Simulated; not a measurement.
# TlCuO2: how the settings move a single-point run

How sensitive is a single-point run of TlCuO2 to its settings? A reference run comes first, then four runs with altered input. The cell is built on a prototype (ordering on zincblende) and needn't be the phase found in nature.

Method: reference: DFT, HSE06, plane waves, PAW.

### Step 1. Starting point

The structure is tetragonal, space group P-4m2 (No. 115). The conventional cell has a = 3.675 Å, b = 3.675 Å, c = 4.238 Å, α = 90.00°, β = 90.00°, γ = 90.00°. Cu (site symmetry -4m2) is surrounded by 4 O at 2.01 Å. O (site symmetry 2mm) has 2 Cu at 2.01 Å and 2 Tl at 2.26 Å in its first shell of neighbours. Tl (site symmetry -4m2) is surrounded by 4 O at 2.26 Å.

Coordinates:

```
CELL_PARAMETERS angstrom
3.67502 0.00000 0.00000
0.00000 3.67502 0.00000
0.00000 0.00000 4.23809
ATOMIC_POSITIONS crystal
Cu 0.00000 0.00000 0.00000
O 0.00000 0.50000 0.19132
Tl 0.50000 0.50000 0.50000
O 0.50000 0.00000 0.80868
```

### Step 2. Reference

File input.yaml:

```yaml
crystal:
  lattice:
    - [3.6750162489, 0.0, 0.0]
    - [0.0, 3.6750162489, 0.0]
    - [0.0, 0.0, 4.2380925372]
  atoms:
    - { symbol: Cu, position: [0.0, 0.0, 0.0] }
    - { symbol: O, position: [0.0, 0.5, 0.1913245429] }
    - { symbol: Tl, position: [0.5, 0.5, 0.5] }
    - { symbol: O, position: [0.5, 0.0, 0.8086754571] }
kpoints:
  mp_grid: { grid: [4, 4, 4] }
hamiltonian:
  xc: hse06
scf:
  occupations: { method: fermi_dirac, width: 0.02 }
  n_extra_bands: 5
output:
  forces: true
  stress: true
  eigenvalues: true
```

Run with:

```bash
$ dft run input.yaml --threads 4 --pin off --max-ram 3686MiB --backend cpu --events-out ev --progress --plain --runs-dir out
```

### Step 3. Changed: mp_grid.grid [6, 6, 4], xc pbesol, accuracy low

input.yaml: that of step 2 with these lines changed.

```diff
@@ -11,5 +11,5 @@
 kpoints:
-  mp_grid: { grid: [4, 4, 4] }
+  mp_grid: { grid: [6, 6, 4] }
 hamiltonian:
-  xc: hse06
+  xc: pbesol
 scf:
@@ -21 +21,2 @@
   eigenvalues: true
+accuracy: low
```

### Step 4. A further run, with the input changed

input.yaml: that of step 2 with these lines changed.

```diff
@@ -13,3 +13,3 @@
 hamiltonian:
-  xc: hse06
+  xc: hiss
 scf:
```

### Step 6. Variant: exchange pbe, correlation pbe, coeff 1.0

input.yaml: that of step 2 with these lines changed.

```diff
@@ -13,3 +13,3 @@
 hamiltonian:
-  xc: hse06
+  xc: { exchange: pbe, correlation: pbe, exx: { coeff: 1.0 } }
 scf:
```

### Step 7. Variant: mp_grid.grid [2, 2, 2]

input.yaml: that of step 2 with these lines changed.

```diff
@@ -11,3 +11,3 @@
 kpoints:
-  mp_grid: { grid: [4, 4, 4] }
+  mp_grid: { grid: [2, 2, 2] }
 hamiltonian:
```

(Steps that only read results are left out.)

**Question.** What will these runs give? Wanted: for each run, ending; energy change; pressure; gap; force.

As calculated:

```
                                               run     ending   energy change  pressure (GPa)  gap (eV)  force (eV/Å)  cycles   time
                                         reference  converged               0            -0.8      0.16          0.92      42   35 s
1: mp_grid.grid [6, 6, 4], xc pbesol, accuracy low  converged  not comparable            -1.0      0.00          0.14       8  2.5 s
                                        2: xc hiss    refused               -               -         -             -       -  3.3 s
       3: exchange pbe, correlation pbe, coeff 1.0  converged  not comparable           -15.0      5.45          3.63      61   48 s
                         4: mp_grid.grid [2, 2, 2]  converged   +8.5 meV/atom            -1.6      0.00          0.85      54   10 s
```

Residual by cycle in the longest SCF loop of each run; runs are numbered as in the table. The quantity is the density residual dr2, in eV.

```
cycle  reference   run 1   run 3    run 4
    1     8.6e-6   0.233  0.0449   7.3e-5
    3     1.1e-6  0.0156  0.0151   3.4e-6
    4     3.2e-6  7.0e-5  5.2e-4   3.4e-6
    6     4.9e-7  1.3e-5  9.4e-5   5.8e-7
    7     2.4e-8  1.3e-6  1.3e-5   9.7e-8
    9     3.0e-7       -  4.3e-7   6.0e-8
   10     1.4e-8       -  5.3e-8   2.8e-8
   12    2.7e-11       -       -   3.9e-9
   13          -       -       -   3.7e-9
   15          -       -       -   1.5e-9
   16          -       -       -   1.5e-9
   18          -       -       -  1.9e-10
```

«mp_grid.grid [2, 2, 2]» moves the energy by +8.5 meV/atom. Of the variants the dearest is «exchange pbe, correlation pbe, coeff 1.0» (48 s), the cheapest «mp_grid.grid [6, 6, 4], xc pbesol, accuracy low» (2.5 s), on a shared host. The gap of the reference lacks spin-orbit coupling, though the cell holds Tl. 1 of the 4 altered inputs did not end normally.

Timing: 4 of the runs behind this (inputs of 4 atoms) took 2.5 to 48 s of wall time each, on 4 threads of Arm Neoverse N1. Among them: HSE06 single point, 35 s. The machines were shared, so the times are rough. The program was a development build.
